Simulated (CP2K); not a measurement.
**C2H8NPSi+ (SMILES C/N=C\[SiH2][PH2+]): AM1**

Aim: the vertical ionisation energy of C2H8NPSi+ at AM1, from 2 runs. 

The results are computed with CP2K 2026.2.

2 further runs of the same task are left out: 1 that didn't finish, 1 set aside as unsound or not needed.

### 1 The structure to begin with

C2H8NPSi+ has 13 atoms, charge +1, and is taken as a doublet. As SMILES, `C/N=C\[SiH2][PH2+]`. The shape is that of a GFN2-xTB optimisation. This is one conformer, not always the lowest.

Bond lengths: C1–N2 1.393 Å, N2–C3 1.222 Å, C3–Si4 2.006 Å, Si4–P5 2.236 Å, C1–H6 1.093 Å, C1–H7 1.093 Å, C1–H8 1.093 Å, C3–H9 1.082 Å, Si4–H10 1.462 Å, Si4–H11 1.462 Å, P5–H12 1.393 Å, P5–H13 1.393 Å. Some angles: C1–N2–C3 139.0°, N2–C3–Si4 122.0°, C3–Si4–P5 105.4°, N2–C1–H6 107.9°, N2–C1–H7 111.4°, N2–C1–H8 111.3°, N2–C3–H9 119.0°, Si4–C3–H9 118.9°, C3–Si4–H10 103.7°, C3–Si4–H11 103.7°.

### 2 Energy and forces at AM1

job.inp

```
&FORCE_EVAL
    METHOD QUICKSTEP
    &DFT
        CHARGE 1
        MULTIPLICITY 2
        UNRESTRICTED_KOHN_SHAM T
        ! Quickstep
        &QS
            METHOD AM1
            EPS_DEFAULT 1.0E-10
            &SE
                &COULOMB
                    CUTOFF [angstrom] 50
                    RC_RANGE [angstrom] 0
                &END COULOMB
                &EXCHANGE
                    CUTOFF [angstrom] 50
                    RC_RANGE [angstrom] 0
                &END EXCHANGE
            &END SE
        &END QS
        &POISSON
            PERIODIC NONE
            POISSON_SOLVER ANALYTIC
        &END POISSON
        &SCF
            SCF_GUESS ATOMIC
            EPS_SCF 1.0E-07
            MAX_SCF 40
            &OT
                MINIMIZER DIIS
                PRECONDITIONER FULL_ALL
            &END OT
            &OUTER_SCF
                EPS_SCF 1.0E-07
                MAX_SCF 5
            &END OUTER_SCF
        &END SCF
        ! extra output
        &PRINT
            &MOMENTS
                PERIODIC F
                REFERENCE COM
                MAX_MOMENT 1
            &END MOMENTS
            &MO_CUBES
                NLUMO 5
                NHOMO -1
                WRITE_CUBE F
            &END MO_CUBES
            &HIRSHFELD OFF
            &END HIRSHFELD
        &END PRINT
    &END DFT
    &SUBSYS
        &CELL
            ABC 21.5 19.5 21
            PERIODIC NONE
        &END CELL
        &COORD
            C     -1.679700     0.907670     1.396790
            N     -0.677330     1.316960     0.520130
            C      0.182870     0.822870    -0.194000
            Si     0.442360    -1.161510    -0.328470
            P      2.135110    -1.443750    -1.761320
            H     -2.163040     1.803910     1.795370
            H     -1.270100     0.334490     2.232690
            H     -2.435320     0.308030     0.882740
            H      0.822660     1.475050    -0.773350
            H     -0.853730    -1.648920    -0.797850
            H      0.715570    -1.570170     1.048530
            H      1.727510    -0.602020    -2.793480
            H      3.053130    -0.542610    -1.227790
        &END COORD
        &TOPOLOGY
            &CENTER_COORDINATES
            &END CENTER_COORDINATES
        &END TOPOLOGY
    &END SUBSYS
    ! extra output
    &PRINT
        &FORCES ON
        &END FORCES
    &END PRINT
&END FORCE_EVAL
&GLOBAL
    PROJECT_NAME job
    RUN_TYPE ENERGY_FORCE
    PRINT_LEVEL MEDIUM
&END GLOBAL
```

Started as:

```sh
$ OMP_NUM_THREADS=1 cp2k.psmp -i job.inp -o job.out
```

What it wrote:

```text
CP2K| version string:                                       CP2K version 2026.2
[...]
 GLOBAL| Method name                                                        CP2K
[...]
 GLOBAL| Run type                                                   ENERGY_FORCE
[...]
                             - Atoms:                                         13
[...]
                             - Spherical basis functions:                     28
[...]
 Number of electrons:                                                         15
[...]
     1 OT DIIS     0.15E+00    0.0     0.16992183       -22.6795041688 -2.27E+01
[...]
    17 OT DIIS     0.15E+00    0.0     0.00000009       -28.4652510489 -2.88E-11
  *** SCF run converged in    17 steps ***
  Core-core repulsion energy [eV]:                           2023.80288108474906
  Core Hamiltonian energy [eV]:                             -1163.25465347135946
  Two-electron integral energy [eV]:                        -3270.25420095428626
  Electronic energy [eV]:                                   -2798.38175394850259
  Total energy [eV]:                                         -774.57887286375365
  Atomic reference energy [eV]:                               784.42256128791269
  Heat of formation [kcal/mol]:                               227.00086573286532
[...]
 SE_DIPOLE| Moment [Debye]          3.74988253      -5.24616982      -2.98842670
 SE_DIPOLE| Derivative [a.u.]       0.00000000       0.00000000       0.00000000
 *** WARNING in qs_scf_post_se.F:140 :: Printing of MO cube files not ***
 *** implemented for Semi-Empirical method.                           ***
 ENERGY| Total FORCE_EVAL ( QS ) energy [hartree]            -28.465251048860871
 FORCES| Atomic forces [hartree/bohr]
 FORCES|   Atom     x               y               z               |f|
 FORCES|      1  3.17485218E-03  1.26417290E-02 -3.55878001E-03   1.35113994E-02
 FORCES|      2 -2.23895046E-02 -5.85600989E-03  1.96475563E-02   3.03580177E-02
 FORCES|      3  1.29968201E-02 -1.66815380E-02 -1.05268960E-02   2.36221630E-02
 FORCES|      4  1.41259623E-03  7.73239888E-03 -1.76243480E-03   8.05553207E-03
 FORCES|      5  1.10818456E-02  8.12392775E-03 -9.55527315E-03   1.67364497E-02
 FORCES|      6 -1.34884368E-02  2.31233662E-02  1.12794684E-02   2.90491721E-02
 FORCES|      7  1.18573823E-02 -1.24315627E-02  2.04858958E-02   2.67359906E-02
 FORCES|      8 -1.84440080E-02 -1.33216943E-02 -1.43272314E-02   2.68871443E-02
 FORCES|      9  1.66968697E-02  1.15436465E-02 -1.47627603E-02   2.50994088E-02
 FORCES|     10  4.23391917E-04  1.28156813E-03  1.57595922E-04   1.35886499E-03
 FORCES|     11 -8.62679341E-05  1.27190715E-03 -5.35881581E-04   1.38288069E-03
 FORCES|     12  2.03603317E-03 -8.55273966E-03  6.20860725E-03   1.07629731E-02
 FORCES|     13 -5.27157384E-03 -8.87499905E-03 -2.74986650E-03   1.06825495E-02
[...]
```

Run time: 0.9 s. Hardware: 1 thread of Arm Neoverse V2, shared host.

### 3 Singlet [C2H8NPSi]2+

mol.inp

```
&GLOBAL
    PROJECT_NAME mol
    RUN_TYPE ENERGY_FORCE
    PRINT_LEVEL MEDIUM
&END

&FORCE_EVAL
    METHOD QUICKSTEP
    &DFT
        CHARGE 2
        &QS
            METHOD AM1
            EPS_DEFAULT 1.0E-10
            &SE
                &COULOMB
                    CUTOFF [angstrom] 50
                    RC_RANGE [angstrom] 0
                &END
                &EXCHANGE
                    CUTOFF [angstrom] 50
                    RC_RANGE [angstrom] 0
                &END
            &END
        &END
        &POISSON
            PERIODIC NONE
            POISSON_SOLVER ANALYTIC
        &END
        ! self-consistent field
        &SCF
            SCF_GUESS ATOMIC
            EPS_SCF 1.0E-07
            MAX_SCF 80
            &DIAGONALIZATION
                ALGORITHM STANDARD
            &END
            &MIXING
                METHOD DIRECT_P_MIXING
                ALPHA 0.4
            &END
        &END
        ! extra output
        &PRINT
            &MOMENTS
                PERIODIC F
                REFERENCE COM
                MAX_MOMENT 1
            &END
            &MO ON
                ENERGIES T
                OCCUPATION_NUMBERS T
                NDIGITS 6
                &EACH
                    QS_SCF 0
                &END
                ADD_LAST NUMERIC
            &END
            &HIRSHFELD OFF
            &END
        &END
    &END
    ! atoms, cell and kinds
    &SUBSYS
        &CELL
            ABC 21.5 19.5 21
            PERIODIC NONE
        &END
        &COORD
            C     -1.679700     0.907670     1.396790
            N     -0.677330     1.316960     0.520130
            C      0.182870     0.822870    -0.194000
            Si     0.442360    -1.161510    -0.328470
            P      2.135110    -1.443750    -1.761320
            H     -2.163040     1.803910     1.795370
            H     -1.270100     0.334490     2.232690
            H     -2.435320     0.308030     0.882740
            H      0.822660     1.475050    -0.773350
            H     -0.853730    -1.648920    -0.797850
            H      0.715570    -1.570170     1.048530
            H      1.727510    -0.602020    -2.793480
            H      3.053130    -0.542610    -1.227790
        &END
        &TOPOLOGY
            &CENTER_COORDINATES
            &END
        &END
    &END
    &PRINT
        &FORCES ON
        &END
    &END
&END
```

Started as:

```sh
$ OMP_NUM_THREADS=1 cp2k.psmp mol.inp > mol.out
```

What it wrote:

```text
CP2K| version string:                                       CP2K version 2026.2
[...]
 GLOBAL| Method name                                                        CP2K
[...]
 GLOBAL| Run type                                                   ENERGY_FORCE
[...]
                             - Atoms:                                         13
[...]
                             - Spherical basis functions:                     28
[...]
 Number of electrons:                                                         28
[...]
     1 P_Mix/Diag. 0.40E+00    0.0     0.88695831       -20.2886460455 -2.03E+01
[...]
    25 DIIS/Diag.  0.63E-07    0.0     0.00000007       -27.9181194704 -1.92E-13
  *** SCF run converged in    25 steps ***
  Core-core repulsion energy [eV]:                           2023.80288108474906
  Core Hamiltonian energy [eV]:                             -1132.68885071766908
  Two-electron integral energy [eV]:                        -3301.60939165783111
  Electronic energy [eV]:                                   -2783.49354654658464
  Total energy [eV]:                                         -759.69066546183558
  Atomic reference energy [eV]:                               784.42256128791269
  Heat of formation [kcal/mol]:                               570.33111185802341
[...]
 SE_DIPOLE| Moment [Debye]          1.62632931      -3.93788779      -1.23124961
 SE_DIPOLE| Derivative [a.u.]       0.00000000       0.00000000       0.00000000
 ENERGY| Total FORCE_EVAL ( QS ) energy [hartree]            -27.918119470384653
 FORCES| Atomic forces [hartree/bohr]
 FORCES|   Atom     x               y               z               |f|
 FORCES|      1  8.05308701E-03  2.27341388E-02 -8.41372391E-03   2.55437669E-02
 FORCES|      2  3.56684109E-03 -6.80455632E-02  2.48270204E-04   6.81394355E-02
 FORCES|      3 -2.02191554E-02  6.18713326E-02  1.44077621E-02   6.66667807E-02
 FORCES|      4  2.37257064E-03 -3.23930377E-02 -8.97856233E-04   3.24922165E-02
 FORCES|      5  7.72140377E-03  2.83048811E-02 -7.49340414E-03   3.02809755E-02
 FORCES|      6 -1.91624562E-02  2.76413245E-02  1.60902606E-02   3.72845683E-02
 FORCES|      7  1.44021003E-02 -1.16222412E-02  2.58909346E-02   3.18251077E-02
 FORCES|      8 -2.33992904E-02 -1.27487776E-02 -1.76297955E-02   3.19510221E-02
 FORCES|      9  2.57832983E-02  7.70077746E-03 -2.23545303E-02   3.49829311E-02
 FORCES|     10 -3.65364947E-03  2.92013454E-03  3.50757958E-04   4.69034874E-03
 FORCES|     11 -1.03936106E-03  3.10128453E-03  3.40845609E-03   4.72396126E-03
 FORCES|     12  5.32839064E-03 -1.46425155E-02  1.31508711E-03   1.56372780E-02
 FORCES|     13  2.46220818E-04 -1.48217383E-02 -4.92221856E-03   1.56196283E-02
[...]
```

Wall time 0.22 s (1 thread of Arm Neoverse V2, shared host).

### 4 Results

At AM1:

| quantity | value |
| --- | --- |
| doublet C2H8NPSi+: total energy | -28.46525 Eh |
| doublet C2H8NPSi+: heat of formation at this unrelaxed shape | 227.0 kcal/mol |
| doublet C2H8NPSi+: largest force on an atom | 1.561 eV/Å |
| singlet [C2H8NPSi]2+: total energy | -27.91812 Eh |
| singlet [C2H8NPSi]2+: HOMO energy | -18.87 eV |
| singlet [C2H8NPSi]2+: heat of formation at this unrelaxed shape | 570.3 kcal/mol |
| singlet [C2H8NPSi]2+: largest force on an atom | 3.504 eV/Å |
| vertical ionisation energy (to the singlet dication) | 14.888 eV |

What this shows: The vertical ionisation energy comes to 14.89 eV (1436 kJ/mol). The largest force (doublet C2H8NPSi+) is 1.56 eV/Å: the shape isn't a stationary point for this species at this level. Only the singlet of the ionised species was computed; a triplet could lie lower.
